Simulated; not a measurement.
**ZrF4: a relaxation**

The task: find the equilibrium cell of ZrF4.

Program: an electronic-structure code. Level of theory: DFT PBEsol, scalar-relativistic, plane waves, PAW. These are calculated values, not measurements.

## Step 1: The structure to begin with

It takes space group P4/mmm (No. 123, tetragonal). Conventional cell: a = 4.231 Å, b = 4.231 Å, c = 19.586 Å, α = 90.00°, β = 90.00°, γ = 90.00°. Around Zr (site symmetry 4/mmm) lie 6 F at 1.95 to 2.12 Å. Around F (site symmetry 4mm) lie 1 Zr at 1.95 Å. F (site symmetry mmm) has 2 Zr at 2.12 Å as nearest neighbours.

Coordinates:

```
Zr F
1.0
     4.23102    0.00000    0.00000
     0.00000    4.23102    0.00000
     0.00000    0.00000   19.58560
Zr F
1 4
Direct
  0.00000 0.00000 0.50000
  0.00000 0.00000 0.59934
  0.50000 0.00000 0.50000
  0.00000 0.50000 0.50000
  0.00000 0.00000 0.40066
```

The structure comes from the Materials Project (structure only).

(A quick probe on a coarse mesh, which set the mesh and smearing, is not shown.)

## Step 3: Rough relaxation on the coarse mesh

input.yaml

```yaml
crystal:
  lattice:
    - [4.231018, 0.0, 0.0]
    - [0.0, 4.231018, 0.0]
    - [0.0, 0.0, 19.585596]
  atoms:
    - { symbol: Zr, position: [0.0, 0.0, 0.5] }
    - { symbol: F, position: [0.0, 0.0, 0.599344] }
    - { symbol: F, position: [0.5, 0.0, 0.5] }
    - { symbol: F, position: [0.0, 0.5, 0.5] }
    - { symbol: F, position: [0.0, 0.0, 0.400656] }
basis:
  ecutwfc: 420
kpoints:
  mp_grid: { grid: [6, 6, 1] }
hamiltonian:
  xc: pbesol
scf:
  occupations: { method: gaussian, width: 0.1 }
output:
  forces: true
  stress: true
  eigenvalues: true
relax:
  adjacent_minimum: "off"
  f_tol: 0.05
  max_steps: 80
  cell: { stress_tol: 0.5 }
```

Started as:

```
> dft run input.yaml --threads 4 --pin off --max-ram 9216MiB --backend cpu --events-out ev --progress --plain --runs-dir out
```

The session goes on with these runs: relaxing cell and atoms.

Q: Predict the outcome of this session. Wanted: relaxed cell; volume; formation energy; gap on the mesh.

As calculated:

| quantity | value |
| --- | --- |
| relaxed cell | a = 4.168 Å, b = 4.168 Å, c = 19.567 Å, α = 90.00°, β = 90.00°, γ = 90.00° |
| space group (0.01 Å) | P4/mmm (No. 123) |
| volume | 68.00 Å³/atom |
| formation energy (elements from runs with the same settings, not shown) | -3.58 eV/atom |
| gap on the mesh | 4.59 eV |

What this shows: The cell shrank by 3.0 % in volume on relaxing. The cell holds empty space of several Å, a single layer or slab in vacuum, so volume, pressure and the long edge depend on that space.

These are semilocal Kohn-Sham gaps, which aren't the measured quantity. Such gaps usually fall short of the measured ones.

Wall times with 5 atoms in the input: PBEsol single point, 1.7 s; PBEsol cell relaxation (2 runs), 11 to 16 s each. They ran on 4 threads of Arm Neoverse N1. The times give a sense of scale, and aren't a controlled comparison. The hosts were shared, so the times are rough. The program was a development build.
